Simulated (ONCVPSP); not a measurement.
# Zn: generating and testing an ONCV potential

Task: generate the file, and judge it by its errors in other configurations, its logarithmic derivatives, its ghosts and its cutoff.

The numbers are computed with ONCVPSP 4.0.1 (PBE, scalar-relativistic, spin-unpolarised reference atom).

### Step 1. Starting point

Typed settings, in words:

- element: zinc (Zn, Z = 30)
- type: optimised norm-conserving Vanderbilt (ONCV)
- frozen core: [Ne]
- valence charge: 20
- reference configuration: 3s2 3p6 3d10 (charge +2)
- partial waves: 3s: rc 0.65 bohr, ncon 4, nbas 9, qcut 8.5 1/bohr, 3 projectors, debl 3.2 Ha; 3p: rc 0.85 bohr, ncon 3, nbas 8, qcut 13.3 1/bohr, 2 projectors, debl 1.8 Ha; 3d: rc 1.45 bohr, ncon 4, nbas 9, qcut 10.7 1/bohr, 3 projectors, debl 3.2 Ha
- local potential: polynomial inside 0.50 bohr (lpopt 3, dvloc0 -1 Ha)
- core correction: polynomial model core, fcfact 0.45

The outer shells as boxes (Hund's rule for the drawing; the calculation is spin-unpolarised):

```
[Ne] core
3s [↑↓]
3p [↑↓][↑↓][↑↓]
3d [↑↓][↑↓][↑↓][↑↓][↑↓]
```

The nodes and maxima of the atom's own shells, from an earlier all-electron run, set the scale for the radii.

All-electron outer shells of the reference configuration (PBE, scalar-relativistic, ld1.x):

```json
{"shell": "3s", "level (eV)": "-150.11", "outermost node (bohr)": "0.28", "outermost maximum (bohr)": "0.59"}
{"shell": "3p", "level (eV)": "-104.31", "outermost node (bohr)": "0.25", "outermost maximum (bohr)": "0.59"}
{"shell": "3d", "level (eV)": "-30.86", "outermost node (bohr)": "–", "outermost maximum (bohr)": "0.57"}
{"shell": "4s", "level (eV)": "-23.03", "outermost node (bohr)": "0.84", "outermost maximum (bohr)": "1.89"}
{"shell": "4p", "level (eV)": "-15.66", "outermost node (bohr)": "0.91", "outermost maximum (bohr)": "2.31"}
```

### Step 2. Generating the potential

Contents of Zn.dat:

```
# ATOM AND REFERENCE CONFIGURATION
# atsym  z   nc   nv     iexc    psfile
  Zn 30.00    3    3        4      upf
#
#   n    l    f
    1    0    2.00
    2    0    2.00
    2    1    6.00
    3    0    2.00
    3    1    6.00
    3    2   10.00
#
# PSEUDOPOTENTIAL AND OPTIMIZATION
# lmax
    2
#
#   l,   rc,      ep,       ncon, nbas, qcut
    0    0.65    0.00    4    9    8.50
    1    0.85    0.00    3    8   13.30
    2    1.45    0.00    4    9   10.70
#
# LOCAL POTENTIAL
# lloc, lpopt,  rc(5),   dvloc0
    4    3    0.50   -1.00
#
# VANDERBILT-KLEINMAN-BYLANDER PROJECTORs
# l, nproj, debl
    0    3    3.20
    1    2    1.80
    2    3    3.20
#
# MODEL CORE CHARGE
# icmod, fcfact, rcfact
    1    0.45    0.00
#
# LOG DERIVATIVE ANALYSIS
# epsh1, epsh2, depsh
   -7.00    5.00    0.04
#
# OUTPUT GRID
# rlmax, drl
    6.00    0.01
#
# TEST CONFIGURATIONS
# ncnf
    4
# nvcnf
#   n    l    f
    4
    3    0    2.00
    3    1    6.00
    3    2   10.00
    4    0    2.00
#
    4
    3    0    2.00
    3    1    6.00
    3    2   10.00
    4    0    1.00
#
    3
    3    0    2.00
    3    1    6.00
    3    2    9.00
#
    4
    3    0    2.00
    3    1    5.00
    3    2   10.00
    4    0    2.00
#
```

Command:

```console
oncvpsp.x < Zn.dat > Zn.out
```

What the program wrote to Zn.out (without the consistency checks and plot data):

```text
ONCVPSP  (Optimized Norm-Conservinng Vanderbilt PSeudopotential)
scalar-relativistic version 4.0.1

#   n    l    f        energy (Ha)
    1    0    2.00    -3.5083757E+02
    2    0    2.00    -4.3322074E+01
    2    1    6.00    -3.7653074E+01
    3    0    2.00    -5.5165634E+00
    3    1    6.00    -3.8332522E+00
    3    2   10.00    -1.1339389E+00

Reference configufation results
  iterations    26
  all-electron total energy (Ha)   -1.79497759D+03

Begin loop to  construct optimized pseudo wave functions
and semi-local pseudopoentials for all angular momenta

WARNING wellstate: negative energy specified for n= 4 l=  0
WARNING scattering state with energy  0.25000000
WARNING will be used for the first projector

   Wellstate for l =  0  n =  5
     eigenvalue =   0.2500
     asymptotic potential =   0.7500
     half-point radius =  2.9379

   Wellstate for l =  0  n =  6
     eigenvalue =   3.4500
     asymptotic potential =   3.9500
     half-point radius =  2.3204

Calculating optimized projector #   1

 for l=   0

    Fraction of norm inside rc  0.496392
    Optimizing pswf for qcut=   8.53 a_B^-1,  ecut=  36.37 Ha
    Residual kinetic energy error=  1.03D-01 Ha

    Energy error per electron        Cutoff
         Ha          eV             Ha
         0.01000     0.27211      296.96
         0.00100     0.02721      544.34
         0.00010     0.00272      667.78
         0.00001     0.00027      954.54

Calculating optimized projector #   2

 for l=   0

    Fraction of norm inside rc  0.015626
    Optimizing pswf for qcut=   8.53 a_B^-1,  ecut=  36.37 Ha
    Residual kinetic energy error=  7.53D-03 Ha

    Energy error per electron        Cutoff
         Ha          eV             Ha
         0.01000     0.27211       33.40
         0.00100     0.02721      100.31
         0.00010     0.00272      583.85
         0.00001     0.00027      748.09

Calculating optimized projector #   3

 for l=   0

    Fraction of norm inside rc  0.013687
    Optimizing pswf for qcut=   8.53 a_B^-1,  ecut=  36.37 Ha
    Residual kinetic energy error=  1.09D-02 Ha

    Energy error per electron        Cutoff
         Ha          eV             Ha
         0.01000     0.27211       36.89
         0.00100     0.02721      101.82
         0.00010     0.00272      356.46
         0.00001     0.00027      894.28

WARNING wellstate: negative energy specified for n= 4 l=  1
WARNING scattering state with energy  0.25000000
WARNING will be used for the first projector

   Wellstate for l =  1  n =  5
     eigenvalue =   0.2500
     asymptotic potential =   0.7500
     half-point radius =  3.9342

Calculating optimized projector #   1

 for l=   1

    Fraction of norm inside rc  0.728719
    Optimizing pswf for qcut=  13.28 a_B^-1,  ecut=  88.13 Ha
    Residual kinetic energy error=  3.93D-06 Ha

    Energy error per electron        Cutoff
         Ha          eV             Ha
         0.01000     0.27211       38.86
         0.00100     0.02721       48.34
         0.00010     0.00272       56.38
         0.00001     0.00027       73.00

Calculating optimized projector #   2

 for l=   1

    Fraction of norm inside rc  0.019209
    Optimizing pswf for qcut=  13.28 a_B^-1,  ecut=  88.13 Ha
    Residual kinetic energy error=  6.25D-07 Ha

    Energy error per electron        Cutoff
         Ha          eV             Ha
         0.01000     0.27211       26.35
         0.00100     0.02721       37.92
         0.00010     0.00272       47.46
         0.00001     0.00027       56.01

   Wellstate for l =  2  n =  5
     eigenvalue =   2.0661
     asymptotic potential =   2.5661
     half-point radius =  2.6890

   Wellstate for l =  2  n =  6
     eigenvalue =   5.2661
     asymptotic potential =   5.7661
     half-point radius =  2.5552

Calculating optimized projector #   1

 for l=   2

    Fraction of norm inside rc  0.881264
    Optimizing pswf for qcut=  10.70 a_B^-1,  ecut=  57.26 Ha
    Residual kinetic energy error=  1.03D-05 Ha

    Energy error per electron        Cutoff
         Ha          eV             Ha
         0.01000     0.27211       40.74
         0.00100     0.02721       47.34
         0.00010     0.00272       52.24
         0.00001     0.00027       59.28

Calculating optimized projector #   2

 for l=   2

    Fraction of norm inside rc  0.095510
    Optimizing pswf for qcut=  10.70 a_B^-1,  ecut=  57.26 Ha
    Residual kinetic energy error=  4.96D-05 Ha

    Energy error per electron        Cutoff
         Ha          eV             Ha
         0.01000     0.27211       40.65
         0.00100     0.02721       48.82
         0.00010     0.00272       55.11
         0.00001     0.00027      122.53

Calculating optimized projector #   3

 for l=   2

    Fraction of norm inside rc  0.088853
    Optimizing pswf for qcut=  10.70 a_B^-1,  ecut=  57.26 Ha
    Residual kinetic energy error=  3.69D-04 Ha

    Energy error per electron        Cutoff
         Ha          eV             Ha
         0.01000     0.27211       46.15
         0.00100     0.02721       54.09
         0.00010     0.00272       73.61
         0.00001     0.00027      149.36

Construct Vanderbilt / Kleinmman-Bylander projectors

B matrix Hermiticity error, ll=   0
   1   2   -6.9120E-04
   1   3    1.1109E-03
   2   3    8.4955E-05

  Orthonormal projector coefficients -6.9142E+02  5.1099E+01  1.9125E+01

B matrix Hermiticity error, ll=   1
   1   2   -4.3284E-04

  Orthonormal projector coefficients  1.8399E+01  2.5625E+00

B matrix Hermiticity error, ll=   2
   1   2   -3.0134E-04
   1   3    4.0536E-04
   2   3    1.6759E-04

  Orthonormal projector coefficients  2.7664E+01 -5.8875E+00 -4.2550E+00

Model core correction analysis
  based on d2Exc/dn_idn_j

d2excae - all-electron derivatives

   -4.398776D-02   -4.084644D-02   -3.051548D-02
   -4.084987D-02   -3.930997D-02   -3.000006D-02
   -3.054527D-02   -3.003608D-02   -2.724791D-02

d2excps - pseudofunction derivatives with no core correction

   -4.685347D-02   -4.396976D-02   -3.042889D-02
   -4.397323D-02   -4.234098D-02   -2.991581D-02
   -3.045856D-02   -2.995172D-02   -2.799130D-02

rms 2nd derivative error    2.041017E-03

Polynomial model core charge

d2excps - pseudofunction derivatives with core correction

   -4.221330D-02   -4.046959D-02   -3.020448D-02
   -4.047296D-02   -3.933399D-02   -2.963317D-02
   -3.023408D-02   -2.966905D-02   -2.802615D-02

rms 2nd derivative error    7.072563E-04

Pseudoatom total energy -216.247438

Diagnostic tests using Vanderbilt-Kleinman-Bylander pseudopotentials
  1 or more projectors used as specified by nproj input data

   l    rcore       rmatch      e in        delta e   norm test  slope test

   0   0.6532489   0.6730829  -5.5165634  -0.0002214   1.0002719   1.0004093
   0   0.6532489   0.6730829   0.2500000   0.0000269   1.0007962   1.0007962
   0   0.6532489   0.6730829   3.4500000   0.0000375   1.0009846   1.0009846

   1   0.8550427   0.8810036  -3.8332522  -0.0000193   1.0002346   1.0003019
   1   0.8550427   0.8810036   0.2500000   0.0000563   1.0005792   1.0005792

   2   1.4561566   1.5003687  -1.1339389  -0.0000038   1.0001642   1.0001779
   2   1.4561566   1.5003687   2.0660611   0.0000696   1.0002423   1.0002423
   2   1.4561566   1.5003687   5.2660611   0.0000461   1.0003785   1.0003785

 Testing for bound ghosts
   n   l    E NL Schr. Eq   E Basis Diag.   E Cutoff

       0                      -80.127631   1045.74  WARNING - GHOST(-)
   1   0       -5.516785       -5.507357   1045.74

   2   1       -3.833271       -3.832059    413.89

   3   2       -1.133943       -1.133576    261.68

 Testing for highly-localized positive-energy ghosts
       l    <radius>/rc     E Basis Diag.   E Cutoff

       0        0.751246       39.297473   1045.74  WARNING - GHOST(+)

       2        0.655785       81.085367    261.68  WARNING - GHOST(+)

Test configuration 0

   n   l     f        eae           eps        diff
   1   0  2.0000 -350.83756540
   2   0  2.0000  -43.32207430
   2   1  6.0000  -37.65307431
   3   0  2.0000   -5.51656336   -5.51678475   -2.21D-04
   3   1  6.0000   -3.83325218   -3.83327150   -1.93D-05
   3   2 10.0000   -1.13393886   -1.13394269   -3.82D-06

    Total energies and differences
      AE_ref= -1.79497759D+03  AE_tst= -1.79497759D+03  dif=  0.00D+00
      PS_ref= -2.16247438D+02  PS_tst= -2.16247438D+02  dif=  9.09D-13
      PSP excitation error= -9.09D-13

Test configuration 1

   n   l     f        eae           eps        diff
   1   0  2.0000 -350.06445616
   2   0  2.0000  -42.56792348
   2   1  6.0000  -36.89736575
   3   0  2.0000   -4.74920109   -4.74885917    3.42D-04
   3   1  6.0000   -3.06498485   -3.06478224    2.03D-04
   3   2 10.0000   -0.37265387   -0.37074176    1.91D-03
   4   0  2.0000   -0.21971926   -0.22004248   -3.23D-04

    Total energies and differences
      AE_ref= -1.79497759D+03  AE_tst= -1.79601874D+03  dif= -1.04D+00
      PS_ref= -2.16247438D+02  PS_tst= -2.17289131D+02  dif= -1.04D+00
      PSP excitation error=  5.39D-04

Test configuration 2

   n   l     f        eae           eps        diff
   1   0  2.0000 -350.42135238
   2   0  2.0000  -42.91734076
   2   1  6.0000  -37.24740084
   3   0  2.0000   -5.10449800   -5.10429006    2.08D-04
   3   1  6.0000   -3.42081080   -3.42060759    2.03D-04
   3   2 10.0000   -0.72618666   -0.72503651    1.15D-03
   4   0  1.0000   -0.51441851   -0.51466716   -2.49D-04

    Total energies and differences
      AE_ref= -1.79497759D+03  AE_tst= -1.79565534D+03  dif= -6.78D-01
      PS_ref= -2.16247438D+02  PS_tst= -2.16925386D+02  dif= -6.78D-01
      PSP excitation error=  1.96D-04

Test configuration 3

   n   l     f        eae           eps        diff
   1   0  2.0000 -351.62881192
   2   0  2.0000  -44.13272502
   2   1  6.0000  -38.46184034
   3   0  2.0000   -6.28704514   -6.28389539    3.15D-03
   3   1  6.0000   -4.59603184   -4.59328380    2.75D-03
   3   2  9.0000   -1.86385530   -1.85507319    8.78D-03

    Total energies and differences
      AE_ref= -1.79497759D+03  AE_tst= -1.79348800D+03  dif=  1.49D+00
      PS_ref= -2.16247438D+02  PS_tst= -2.14761208D+02  dif=  1.49D+00
      PSP excitation error=  3.36D-03

Test configuration 4

   n   l     f        eae           eps        diff
   1   0  2.0000 -350.91284551
   2   0  2.0000  -43.29266520
   2   1  6.0000  -37.63545414
   3   0  2.0000   -5.41629213   -5.43641573   -2.01D-02
   3   1  5.0000   -3.72554651   -3.74362082   -1.81D-02
   3   2 10.0000   -0.99578814   -0.99209707    3.69D-03
   4   0  2.0000   -0.58742973   -0.58810677   -6.77D-04

    Total energies and differences
      AE_ref= -1.79497759D+03  AE_tst= -1.79263663D+03  dif=  2.34D+00
      PS_ref= -2.16247438D+02  PS_tst= -2.13897075D+02  dif=  2.35D+00
      PSP excitation error= -9.40D-03
```

Wall time 4.7 s (1 thread, shared host).

The projector energies used in the s channel were -5.517, 0.250, 3.450 Ha; the program set a typed value aside. The projector energies used in the p channel were -3.833, 0.250 Ha; the program set a typed value aside.

All-electron and pseudo partial waves u(r) = r·R(r), from the program's wave files:

| r (bohr) | 3p AE | 3p PS | 3s AE | 3s PS |
| --- | --- | --- | --- | --- |
| 0.072 | -0.5260 | 0.0520 | -0.0971 | 0.1379 |
| 0.145 | -0.6320 | 0.2005 | -0.7154 | 0.2996 |
| 0.217 | -0.2371 | 0.4141 | -0.4787 | 0.4620 |
| 0.290 | 0.2941 | 0.6594 | 0.1125 | 0.6598 |
| 0.362 | 0.7417 | 0.8900 | 0.6712 | 0.8604 |
| 0.435 | 1.0508 | 1.0789 | 1.0695 | 1.0466 |
| 0.507 | 1.2173 | 1.2010 | 1.2831 | 1.2380 |
| 0.580 | 1.2747 | 1.2536 | 1.3527 | 1.3463 |
| 0.652 | 1.2548 | 1.2421 | 1.3217 | 1.3214 |
| 0.725 | 1.1863 | 1.1819 | 1.2299 | 1.2296 |
| 0.798 | 1.0908 | 1.0901 | 1.1070 | 1.1067 |
| 0.870 | 0.9848 | 0.9845 | 0.9748 | 0.9745 |
| 0.942 | 0.8765 | 0.8763 | 0.8439 | 0.8437 |
| 1.015 | 0.7704 | 0.7702 | 0.7196 | 0.7195 |
| 1.088 | 0.6713 | 0.6711 | 0.6074 | 0.6072 |
| 1.160 | 0.5822 | 0.5821 | 0.5098 | 0.5096 |
| 1.232 | 0.5023 | 0.5022 | 0.4251 | 0.4250 |
| 1.305 | 0.4306 | 0.4305 | 0.3517 | 0.3516 |
| 1.378 | 0.3677 | 0.3676 | 0.2896 | 0.2896 |
| 1.450 | 0.3137 | 0.3136 | 0.2383 | 0.2382 |
| 1.522 | 0.2670 | 0.2669 | 0.1955 | 0.1954 |
| 1.595 | 0.2262 | 0.2261 | 0.1594 | 0.1594 |
| 1.668 | 0.1912 | 0.1912 | 0.1297 | 0.1297 |
| 1.740 | 0.1617 | 0.1617 | 0.1056 | 0.1056 |
| 1.812 | 0.1366 | 0.1366 | 0.0859 | 0.0858 |
| 1.885 | 0.1150 | 0.1149 | 0.0695 | 0.0694 |

Densities times 4π (e/bohr³); a dash where the program caps the true core:

| r (bohr) | pseudo valence | true core | model core |
| --- | --- | --- | --- |
| 0.072 | 10.52 | – | 692.8 |
| 0.217 | 34.46 | 663 | 396.2 |
| 0.362 | 64.26 | 56.12 | 56.05 |
| 0.507 | 76.09 | 3.735 | 3.735 |
| 0.652 | 61.23 | 0.2348 | 0.2348 |
| 0.798 | 36.26 | 0.01432 | 0.01432 |
| 0.942 | 18.01 | 0.0009158 | 0.0009158 |
| 1.088 | 8.301 | 5.78e-05 | 5.78e-05 |
| 1.232 | 4.048 | 3.873e-06 | 3.873e-06 |
| 1.378 | 2.133 | 2.112e-07 | 2.112e-07 |
| 1.522 | 1.197 | 0 | 0 |
| 1.668 | 0.6873 | 0 | 0 |
| 1.812 | 0.4081 | 0 | 0 |

### Step 3. The configuration tests of the same run

Energies count from the reference configuration 3s2 3p6 3d10; the error is all-electron less pseudo.

| valence configuration | charge | ΔE all-electron (eV) | error AE − PS (meV) |
| --- | --- | --- | --- |
| 3s2 3p6 3d10 4s2 | 0 | -28.331 | +15 |
| 3s2 3p6 3d10 4s1 | +1 | -18.443 | +5.3 |
| 3s2 3p6 3d9 | +3 | 40.534 | +91 |
| 3s2 3p5 3d10 4s2 | +1 | 63.701 | -256 |

### Step 4. Does it scatter like the atom?

Taken from the files of the generation run. The phase is arctan(r·R′/R) of the radial function R, unwrapped, with energies in Ha. A pole is an energy at which the radial function vanishes at the test radius. The pseudo phase is shifted by a multiple of π to meet the all-electron one at the reference energy. Levels narrower than the energy grid can be missing from the poles. The last column is the largest difference on the grid between −0.5 and +0.5 Ha.

| channel | radius (bohr) | reference (Ha) | poles AE | poles PS | window around the reference with phases within 0.05 rad (Ha) | largest difference near zero (rad) |
| --- | --- | --- | --- | --- | --- | --- |
| s | 0.66 | -5.52 | none | none | the whole range | 0.000 |
| p | 0.87 | -3.83 | 0.23 | 0.23 | the whole range | 0.000 |
| d | 1.47 | -1.13 | -0.70 | -0.70 | the whole range | 0.000 |

Phases (rad) along the scan:

| E (Ha) | s AE | s PS | p AE | p PS |
| --- | --- | --- | --- | --- |
| -6.96 | -0.780 | -0.780 | 0.200 | 0.200 |
| -6.32 | -0.881 | -0.881 | -0.152 | -0.152 |
| -5.68 | -0.967 | -0.967 | -0.515 | -0.515 |
| -5.04 | -1.040 | -1.040 | -0.813 | -0.813 |
| -4.40 | -1.103 | -1.103 | -1.027 | -1.027 |
| -3.76 | -1.157 | -1.157 | -1.177 | -1.177 |
| -3.12 | -1.204 | -1.204 | -1.286 | -1.286 |
| -2.48 | -1.245 | -1.245 | -1.367 | -1.367 |
| -1.84 | -1.281 | -1.281 | -1.430 | -1.430 |
| -1.20 | -1.313 | -1.313 | -1.482 | -1.482 |
| -0.56 | -1.341 | -1.341 | -1.525 | -1.525 |
| 0.08 | -1.367 | -1.367 | -1.563 | -1.563 |
| 0.72 | -1.390 | -1.390 | -1.596 | -1.596 |
| 1.36 | -1.411 | -1.411 | -1.627 | -1.627 |
| 2.00 | -1.431 | -1.431 | -1.657 | -1.657 |
| 2.64 | -1.449 | -1.449 | -1.686 | -1.686 |
| 3.28 | -1.465 | -1.465 | -1.714 | -1.715 |
| 3.92 | -1.481 | -1.481 | -1.744 | -1.744 |
| 4.56 | -1.495 | -1.495 | -1.776 | -1.776 |

### Step 5. Convergence and ghost test

Read off the output, the cutoffs (Ha) at which the residual kinetic energy of the hardest occupied pseudo-wave falls to 1 and 0.1 mHa per electron: 544 Ha and 668 Ha.

The program's own ghost test: GHOST(-) flagged for s at -2180.4 eV; GHOST(+) flagged for s at 1069.3 eV, d at 2206.4 eV.

Cutoff (Ha) at which the first wave of each channel reaches a given error (Ha per electron):

| error | s | p | d |
| --- | --- | --- | --- |
| 1.0e-02 | 297.0 | 38.9 | 40.7 |
| 3.2e-03 | 494.0 | 43.9 | 44.3 |
| 1.0e-03 | 544.3 | 48.3 | 47.3 |
| 3.2e-04 | 580.9 | 52.3 | 50.1 |
| 1.0e-04 | 667.8 | 56.4 | 52.2 |
| 3.2e-05 | 769.2 | 59.7 | 54.6 |
| 1.0e-05 | 954.5 | 73.0 | 59.3 |

### Step 6. Outcome

| quantity | value |
| --- | --- |
| cutoffs for 1 and 0.1 mHa per electron, occupied waves | 544 Ha and 668 Ha |
| bound ghosts | s at -2180.38 eV |
| GHOST(+) flags | s at 1069 eV, d at 2206 eV |
| largest test error (AE − PS) | -256 meV, for 3s2 3p5 3d10 4s2 |
| largest phase difference near zero energy, channels read | 0.000 rad |
| rms error of d²Exc/dn², without and with the model core | 2.04 and 0.71 mHa |
| projector energies reset by the program | s: -5.517, 0.250, 3.450 Ha; p: -3.833, 0.250 Ha |

**Reading.** A bound ghost (s) makes it unfit for use: electrons can fall into a state that the atom doesn't have. By total energies transferability is poor: the largest error is 256 meV on 63.7 eV, for 3s2 3p5 3d10 4s2. That test lies far up in energy; among those under 40 eV, nearer to bonding, the largest error is 15 meV. The potential is very hard: the looser tolerance needs 544 Ha. At the looser tolerance the 3s wave is the slowest; 3p needs 48 Ha. Near zero energy the phases of the channels with partial waves agree within 0.001 rad. The program also flags highly localised states, GHOST(+) (s, d). All of this concerns the isolated atom, not yet a solid.
